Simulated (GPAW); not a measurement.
The system is DyAgB4F16.

```
Dy Ag B F
1.0
     5.40539   -0.12478   -0.02960
     0.15132    6.87214    0.16225
     0.52959    1.25889    9.42097
Dy Ag B F
1 1 4 16
Direct
  0.51926 0.02752 0.47238
  0.00308 0.96247 0.98684
  0.98119 0.21513 0.31959
  0.55178 0.22688 0.79930
  0.47337 0.81347 0.22481
  0.99486 0.73882 0.66272
  0.19674 0.24063 0.39809
  0.91781 0.00730 0.35012
  0.01586 0.28058 0.17896
  0.77162 0.30239 0.38449
  0.47614 0.41013 0.81522
  0.80733 0.19785 0.81155
  0.42093 0.07423 0.88754
  0.50163 0.19842 0.64733
  0.25481 0.75420 0.17645
  0.46718 0.02640 0.22928
  0.49267 0.73816 0.37648
  0.68047 0.76644 0.14835
  0.00443 0.57478 0.60200
  0.19811 0.87672 0.59928
  0.00419 0.71679 0.80764
  0.76655 0.85071 0.62158
```

The cell was built by a generator and needn't be a form met in nature.

Base run:

```yaml
Program: GPAW 26.7.0
Functional: PBE
Potentials_or_basis: GPAW PAW data sets (gpaw-data 1.2.1)
Cutoff: 800 eV
Basis: pw
k_mesh: 4 × 3 × 2
Occupations: fermi-dirac, width 0.05 eV
Spin: collinear spin, ferromagnetic start
Starting_moments: "[5.0, 0.0, 0.0, 0.0, 0.0, 0.0, 0.0, 0.0, 0.0, 0.0, 0.0, 0.0, 0.0, 0.0, 0.0, 0.0, 0.0, 0.0, 0.0, 0.0, 0.0, 0.0] μB"
Hubbard_terms: Dy f U = 4 eV
```

Its results: band gap on the k mesh 1.61 eV, direct; pressure -0.6 GPa; net moment 5.00 μB per cell; site moments Dy +4.94; Ag +0.00; B +0.00, -0.00; F +0.00, -0.00 μB; largest force 0.299 eV/Å.

Task: The run is repeated on the same cell with these changes: hubbard terms from Dy f U = 4 eV to none; band points from 100 to 80. What comes out?

Result: Band gap on the k mesh 0.09 eV, direct; pressure -0.6 GPa; net moment 4.98 μB per cell; site moments Dy +4.87; Ag +0.00; B +0.00, -0.00; F +0.00, +0.01 μB; largest force 0.342 eV/Å.

Caveats: one-centre terms of the f shell are cut off; the magnetic or orbital state may not be the lowest; spin-orbit coupling is left out, which moves the levels of the heavy elements; without U or exact exchange the f levels are misplaced, which can close gaps and shift moments and volumes (some runs).

Wall time of the runs with 22 atoms in the input: PBE band structure, 29 min on 4 MPI ranks of AMD EPYC 9R45 (Zen 5); PBE+U band structure, 34 min on 4 MPI ranks of Intel Xeon 6975P-C (Granite Rapids). Each time covers all that its run computed. The hosts were shared with other jobs, which can slow a run.
